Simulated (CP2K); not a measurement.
**CH3F2SSi (SMILES CS[Si](F)F): a chain of runs**

Aim: a geometry optimisation (GFN1-xTB), then vibrational wavenumbers of CH3F2SSi. 

The calculation is run with CP2K 2026.2.

## Step 1: The system as given

CH3F2SSi: 8 atoms, total charge 0, spin state doublet. SMILES: `CS[Si](F)F`. The start is not the relaxed shape. The run starts from this shape.

Bond lengths: C1–S2 1.883 Å, S2–Si3 2.155 Å, Si3–F4 1.650 Å, Si3–F5 1.658 Å, C1–H6 1.117 Å, C1–H7 1.080 Å, C1–H8 1.127 Å. Angles: C1–S2–Si3 96.7°, S2–Si3–F4 109.7°, S2–Si3–F5 110.8°, F4–Si3–F5 92.5°, S2–C1–H6 108.5°, S2–C1–H7 107.3°, S2–C1–H8 103.5°, H6–C1–H7 110.0°, H6–C1–H8 114.0°, H7–C1–H8 113.1°.

## Step 2: A structure relaxation at GFN1-xTB (run 1)

File molecule.pdb:

```
HETATM    1 C    MOL A   1      -0.855  -0.264   0.788  1.00  0.00           C
HETATM    2 S    MOL A   1       0.978  -0.624   1.029  1.00  0.00           S
HETATM    3 Si   MOL A   1       1.645   0.215  -0.840  1.00  0.00          SI
HETATM    4 F    MOL A   1       0.787  -0.447  -2.084  1.00  0.00           F
HETATM    5 F    MOL A   1       0.978   1.713  -1.083  1.00  0.00           F
HETATM    6 H    MOL A   1      -1.206  -0.810  -0.121  1.00  0.00           H
HETATM    7 H    MOL A   1      -0.956   0.801   0.641  1.00  0.00           H
HETATM    8 H    MOL A   1      -1.322  -0.624   1.748  1.00  0.00           H
END
```

File gas.inp:

```
&FORCE_EVAL
  METHOD QS
  &DFT
    MULTIPLICITY 2
    LSD T
    &QS
      METHOD XTB
      EPS_DEFAULT 1.0E-10
      &XTB
        GFN_TYPE TBLITE
        &TBLITE
          METHOD GFN1
        &END TBLITE
        CHECK_ATOMIC_CHARGES F
      &END XTB
    &END QS
    ! cluster boundary conditions
    &POISSON
      PERIODIC NONE
      POISSON_SOLVER ANALYTIC
    &END POISSON
    ! self-consistent field
    &SCF
      SCF_GUESS ATOMIC
      EPS_SCF 1.0E-07
      MAX_SCF 150
      ADDED_MOS 8
      &DIAGONALIZATION
        ALGORITHM STANDARD
      &END DIAGONALIZATION
      &MIXING
        METHOD DIRECT_P_MIXING
        ALPHA 0.4
      &END MIXING
      &SMEAR ON
        METHOD FERMI_DIRAC
        ELECTRONIC_TEMPERATURE [K] 300
      &END SMEAR
    &END SCF
    &PRINT
      &MOMENTS
        PERIODIC F
        REFERENCE COM
        MAX_MOMENT 1
      &END MOMENTS
      &MULLIKEN OFF
      &END MULLIKEN
      &HIRSHFELD OFF
      &END HIRSHFELD
    &END PRINT
  &END DFT
  ! atoms, cell and kinds
  &SUBSYS
    &CELL
      ABC 11 10.5 11.8
      PERIODIC NONE
    &END CELL
    &TOPOLOGY
      COORD_FILE_NAME molecule.pdb
      COORD_FILE_FORMAT PDB
      CONN_FILE_FORMAT OFF
      &CENTER_COORDINATES
      &END CENTER_COORDINATES
    &END TOPOLOGY
  &END SUBSYS
&END FORCE_EVAL

! ionic moves
&MOTION
  &GEO_OPT
    OPTIMIZER BFGS
    MAX_ITER 100
    MAX_FORCE 1.0E-04
    RMS_FORCE 6.7E-05
  &END GEO_OPT
  &PRINT
    &TRAJECTORY
      &EACH
        GEO_OPT 1
      &END EACH
    &END TRAJECTORY
    &FORCES ON
      &EACH
        GEO_OPT 1
      &END EACH
    &END FORCES
    &RESTART OFF
    &END RESTART
    &RESTART_HISTORY OFF
    &END RESTART_HISTORY
  &END PRINT
&END MOTION

&GLOBAL
  PROJECT gas
  RUN_TYPE GEO_OPT
  PRINT_LEVEL LOW
&END GLOBAL
```

Started as:

```console
$ OMP_NUM_THREADS=1 cp2k.psmp gas.inp > gas.out
```

Standard output:

```text
CP2K| version string:                                       CP2K version 2026.2
 CP2K| Input file name                                                   gas.inp

 GLOBAL| Basis set file name                                           BASIS_SET
 GLOBAL| Potential file name                                           POTENTIAL
 GLOBAL| Coordinate file name                                       molecule.pdb
 GLOBAL| Method name                                                        CP2K
 GLOBAL| Project name                                                        gas
 GLOBAL| Run type                                                        GEO_OPT
 GLOBAL| FFT library                                                       FFTW3
 GLOBAL| Diagonalization library                                       ScaLAPACK
 GLOBAL| Global print level                                                  LOW
 GLOBAL| Total number of message passing processes                             1
 GLOBAL| Number of threads for this process                                    1
 GLOBAL| CPU model name                          Intel(R) Xeon(R) Platinum 8488C

                  #####   #####        #     #   #     #       #
                 #     # #     #      #    ##### #     #   # #####  ####
                 #     # #           #       #   ###   #       #   #    #
                 #     #  #####     #        #   #  #  #   #   #   ######
                 #   # #       #   #         #   #   # #   #   #   #
                 #    #  #     #  #          #   #  #  # # #   #    #   #
                  #### #  #####  #           #   ###   ##  #   #     ###

                                   GFN1-xTB
                                 Version 0.0

 TOTAL NUMBERS AND MAXIMUM NUMBERS

[... 110 lines left out ...]
 OPT| Total energy [hartree]                                      -19.6800358440
[... 118 lines left out ...]
  Step     Update method      Time    Convergence         Total energy    Change
[... 103 lines left out ...]
  *** SCF run converged in    11 steps ***
[... 90 lines left out ...]
  Core Hamiltonian energy:                                    -19.80086104324169
[... 88 lines left out ...]
  Repulsive potential energy:                                   0.09098278766416
[... 89 lines left out ...]
  Electrostatic energy:                                         0.02992632834320
[... 89 lines left out ...]
  Self-consistent dispersion energy:                            0.00000000000000
[... 89 lines left out ...]
  Non-self consistent dispersion energy:                       -0.00277286380778
[... 89 lines left out ...]
  Electronic entropic energy:                                  -0.00000225764214
[... 88 lines left out ...]
  Fermi energy:                                                -0.34185716968532
[... 88 lines left out ...]
  Total energy:                                               -19.68817565927613
[... 86 lines left out ...]
  Total energy (extrapolated to T->0):                        -19.68817782566728
[... 87 lines left out ...]
 TB_DIPOLE| Dipole type                                             non-periodic
[... 86 lines left out ...]
 TB_DIPOLE| Ref. Point [Bohr]      11.81154839       9.23021841      10.65571639
[... 84 lines left out ...]
  Fermi energy:                                                -0.34188073799335
[... 1 line left out ...]
  Total energy:                                               -19.68817971057064
  Total energy (extrapolated to T->0):                        -19.68817858338167

 TB_DIPOLE| Dipole type                                             non-periodic
 TB_DIPOLE| Ref. Point [Bohr]      11.81154839       9.23021841      10.65571639
 TB_DIPOLE| Moment [a.u.]           0.08910051      -0.29204659       0.63842256
 TB_DIPOLE| Moment [Debye]          0.22647089      -0.74230833       1.62270814
 TB_DIPOLE| Derivative [a.u.]       0.00000000       0.00000000       0.00000000

 ENERGY| Total FORCE_EVAL ( QS ) energy [hartree]            -19.688179710570637

 MEMORY| Estimated peak process memory [MiB]                                 194

 -------------------------------------------------------------------------------
 -                                                                             -
 -                                T I M I N G                                  -
 -                                                                             -
 -------------------------------------------------------------------------------
 SUBROUTINE                       CALLS  ASD         SELF TIME        TOTAL TIME
                                MAXIMUM       AVERAGE  MAXIMUM  AVERAGE  MAXIMUM
 CP2K                                 1  1.0    0.005    0.005    0.766    0.766
 cp_geo_opt                           1  2.0    0.000    0.000    0.750    0.750
 geoopt_bfgs                          1  3.0    0.003    0.003    0.750    0.750
 cp_eval_at                          16  4.0    0.002    0.002    0.736    0.736
 qs_forces                           15  5.0    0.001    0.001    0.714    0.714
 qs_energies                         16  5.9    0.001    0.001    0.676    0.676
 scf_env_do_scf                      16  6.9    0.001    0.001    0.537    0.537
 scf_env_do_scf_inner_loop          166  8.0    0.018    0.018    0.535    0.535
 qs_scf_new_mos                     166  9.0    0.002    0.002    0.471    0.471
 cp_dbcsr_plus_fm_fm_t              394 10.8    0.004    0.004    0.263    0.263
 calculate_dm_sparse                364 10.0    0.002    0.002    0.248    0.248
 dbcsr_multiply_generic             524 12.0    0.012    0.012    0.224    0.224
 make_m2s                          1048 13.0    0.007    0.007    0.122    0.122
 copy_dbcsr_to_fm                   779 10.6    0.005    0.005    0.114    0.114
 dbcsr_complete_redistribute       1696 12.2    0.051    0.051    0.113    0.113
 -------------------------------------------------------------------------------

 -------------------------------------------------------------------------------
```

Wall time 1.9 s (1 thread of Intel Xeon Platinum 8488C (Sapphire Rapids), shared host); peak memory 0.19 GiB.

Step by step:

| step | energy from the first frame kept (eV) | largest force (eV/Å) |
| --- | --- | --- |
| 1 | 0.0000 | 0.9576 |
| 2 | -0.0369 | 0.5944 |
| 3 | -0.0472 | 0.3082 |
| 4 | -0.0546 | 0.1201 |
| 5 | -0.0563 | 0.1264 |
| 6 | -0.0622 | 0.2002 |
| 7 | -0.0670 | 0.2662 |
| 8 | -0.0729 | 0.2354 |
| 9 | -0.0752 | 0.1039 |
| 10 | -0.0758 | 0.0295 |
| 11 | -0.0760 | 0.0243 |
| 12 | -0.0760 | 0.0200 |
| 13 | -0.0761 | 0.0074 |
| 14 | -0.0761 | 0.0030 |
| 15 | -0.0761 | 0.0030 |

After the run. Bond lengths: C1–S2 1.831 Å, S2–Si3 2.117 Å, Si3–F4 1.610 Å, Si3–F5 1.609 Å, C1–H6 1.087 Å, C1–H7 1.087 Å, C1–H8 1.087 Å. Angles: C1–S2–Si3 107.6°, S2–Si3–F4 111.5°, S2–Si3–F5 111.1°, F4–Si3–F5 101.4°, S2–C1–H6 111.3°, S2–C1–H7 111.4°, S2–C1–H8 105.0°, H6–C1–H7 109.8°, H6–C1–H8 109.5°, H7–C1–H8 109.5°.

## Step 3: The harmonic vibrations at GFN1-xTB (run 2)

File molecule.pdb:

```
HETATM    1 C    MOL A   1       4.417   4.513   6.922  1.00  0.00           C
HETATM    2 S    MOL A   1       6.231   4.260   6.949  1.00  0.00           S
HETATM    3 Si   MOL A   1       7.013   5.036   5.142  1.00  0.00          SI
HETATM    4 F    MOL A   1       6.355   4.322   3.858  1.00  0.00           F
HETATM    5 F    MOL A   1       6.558   6.564   4.923  1.00  0.00           F
HETATM    6 H    MOL A   1       3.953   3.960   6.110  1.00  0.00           H
HETATM    7 H    MOL A   1       4.164   5.567   6.843  1.00  0.00           H
HETATM    8 H    MOL A   1       4.065   4.125   7.874  1.00  0.00           H
END
```

File calc.inp:

```
&global
    project_name calc
    run_type VIBRATIONAL_ANALYSIS
    print_level LOW
&end
&force_eval
    method Quickstep
    &dft
        multiplicity 2
        uks T
        &qs
            method XTB
            eps_default 1.0E-10
            &xtb
                gfn_type TBLITE
                &tblite
                    method GFN1
                &end
                check_atomic_charges F
            &end
        &end
        &poisson
            periodic NONE
            poisson_solver ANALYTIC
        &end
        &scf
            scf_guess ATOMIC
            eps_scf 1.0E-08
            max_scf 150
            added_mos 8
            &diagonalization
                algorithm STANDARD
            &end
            &mixing
                method DIRECT_P_MIXING
                alpha 0.4
            &end
            &smear ON
                method FERMI_DIRAC
                electronic_temperature [K] 300
            &end
        &end
        &print
            &moments
                periodic F
                reference COM
                max_moment 1
            &end
            &mulliken OFF
            &end
            &hirshfeld OFF
            &end
        &end
    &end
    &subsys
        &cell
            abc 11.1 10.6 12
            periodic NONE
        &end
        &topology
            coord_file_name molecule.pdb
            coord_file_format PDB
            conn_file_format OFF
            &center_coordinates
            &end
        &end
    &end
&end
&vibrational_analysis
    dx 0.01
    intensities T
    nproc_rep 1
    &print
        &program_run_info ON
        &end
    &end
&end
```

Started as:

```console
$ OMP_NUM_THREADS=1 cp2k.psmp -i calc.inp > calc.out 2>&1
```

Standard output:

```text
CP2K| version string:                                       CP2K version 2026.2
 CP2K| Input file name                                                  calc.inp

 GLOBAL| Basis set file name                                           BASIS_SET
 GLOBAL| Potential file name                                           POTENTIAL
 GLOBAL| Coordinate file name                                       molecule.pdb
 GLOBAL| Method name                                                        CP2K
 GLOBAL| Project name                                                       calc
 GLOBAL| Run type                                           VIBRATIONAL_ANALYSIS
 GLOBAL| FFT library                                                       FFTW3
 GLOBAL| Diagonalization library                                       ScaLAPACK
 GLOBAL| Global print level                                                  LOW
 GLOBAL| Total number of message passing processes                             1
 GLOBAL| Number of threads for this process                                    1
 GLOBAL| CPU model name                          Intel(R) Xeon(R) Platinum 8488C

                  #####   #####        #     #   #     #       #
                 #     # #     #      #    ##### #     #   # #####  ####
                 #     # #           #       #   ###   #       #   #    #
                 #     #  #####     #        #   #  #  #   #   #   ######
                 #   # #       #   #         #   #   # #   #   #   #
                 #    #  #     #  #          #   #  #  # # #   #    #   #
                  #### #  #####  #           #   ###   ##  #   #     ###

                                   GFN1-xTB
                                 Version 0.0

 TOTAL NUMBERS AND MAXIMUM NUMBERS

[... 61 lines left out ...]
  Dipole moment [Debye]
[... 29 lines left out ...]
  Dipole moment [Debye]
[... 29 lines left out ...]
  Dipole moment [Debye]
[... 29 lines left out ...]
  Dipole moment [Debye]
[... 29 lines left out ...]
  Dipole moment [Debye]
[... 29 lines left out ...]
  Dipole moment [Debye]
[... 29 lines left out ...]
  Dipole moment [Debye]
[... 29 lines left out ...]
  Dipole moment [Debye]
[... 29 lines left out ...]
  Dipole moment [Debye]
[... 29 lines left out ...]
  Dipole moment [Debye]
[... 29 lines left out ...]
  Dipole moment [Debye]
[... 29 lines left out ...]
  Dipole moment [Debye]
[... 29 lines left out ...]
  Dipole moment [Debye]
[... 29 lines left out ...]
  Dipole moment [Debye]
[... 29 lines left out ...]
  Dipole moment [Debye]
[... 29 lines left out ...]
  Dipole moment [Debye]
[... 68 lines left out ...]
 VIB| Hessian in cartesian coordinates (mass weighted)
[... 139 lines left out ...]
 VIB|                        13                   14                   15
 VIB|Frequency (cm^-1)  1.3063277267E+03    1.4501331439E+03    1.4522146305E+03
 VIB|IR int (KM/Mole)   7.5200847495E+00    9.6770991192E-02    3.5099495951E-02
 VIB|Red.Masses (a.u.)  1.1655141735E+00    1.0628934002E+00    1.0629516039E+00
 VIB|Frc consts (a.u.)  7.5268505638E-02    8.4585693212E-02    8.4833337252E-02
  ATOM  EL               X     Y     Z       X     Y     Z       X     Y     Z
     1  C              -0.12  0.01  0.01   -0.01 -0.06 -0.03    0.00 -0.03  0.06
     2  S              -0.01 -0.00  0.00   -0.00 -0.00 -0.00   -0.00 -0.00  0.00
     3  SI             -0.00  0.00 -0.00   -0.00 -0.00 -0.00   -0.00  0.00 -0.00
[... 4 lines of this table left out ...]
     8  H               0.54 -0.14  0.15    0.09  0.67  0.31    0.29 -0.09  0.11

 VIB|                        16                   17                   18
 VIB|Frequency (cm^-1)  3.0570047821E+03    3.1045209158E+03    3.1113928153E+03
 VIB|IR int (KM/Mole)   8.8348670424E+00    3.8542100305E+00    3.8331135752E+00
 VIB|Red.Masses (a.u.)  1.0267664288E+00    1.1023541849E+00    1.1011278114E+00
 VIB|Frc consts (a.u.)  3.6312432429E-01    4.0207010218E-01    4.0340276045E-01
  ATOM  EL               X     Y     Z       X     Y     Z       X     Y     Z
     1  C              -0.04  0.01 -0.00   -0.01 -0.09 -0.03    0.00  0.03 -0.09
     2  S              -0.00 -0.00  0.00   -0.00 -0.00 -0.00    0.00  0.00 -0.00
     3  SI              0.00  0.00 -0.00    0.00 -0.00 -0.00   -0.00  0.00 -0.00
[... 4 lines of this table left out ...]
     8  H               0.15  0.20 -0.47    0.03  0.01 -0.12   -0.27 -0.30  0.73

 MEMORY| Estimated peak process memory [MiB]                                 201

 -------------------------------------------------------------------------------
 -                                                                             -
 -                                T I M I N G                                  -
 -                                                                             -
 -------------------------------------------------------------------------------
 SUBROUTINE                       CALLS  ASD         SELF TIME        TOTAL TIME
                                MAXIMUM       AVERAGE  MAXIMUM  AVERAGE  MAXIMUM
 CP2K                                 1  1.0    0.003    0.003    2.001    2.001
 vb_anal                              1  2.0    1.970    1.970    1.988    1.988
 -------------------------------------------------------------------------------

 -------------------------------------------------------------------------------
```

Run time: 2.9 s. Hardware: 1 thread of Intel Xeon Platinum 8488C (Sapphire Rapids), shared host; peak memory 0.2 GiB.

## Step 4: What came out

| quantity | value |
| --- | --- |
| run 1, GFN1-xTB: total energy at the end | -19.68818 Eh |
| run 1, GFN1-xTB: dipole moment (from atomic charges alone) | 1.80 D |
| run 2, GFN1-xTB: lowest harmonic wavenumber | 36i cm⁻¹ (imaginary) |
| run 2, GFN1-xTB: highest harmonic wavenumber | 3111 cm⁻¹ |

In words: The optimisation (run 1, GFN1-xTB) took 14 steps and changed the energy by -0.222 eV. 1 mode is imaginary (lowest 36i cm⁻¹); so small a value may be numerical noise or a very soft motion.
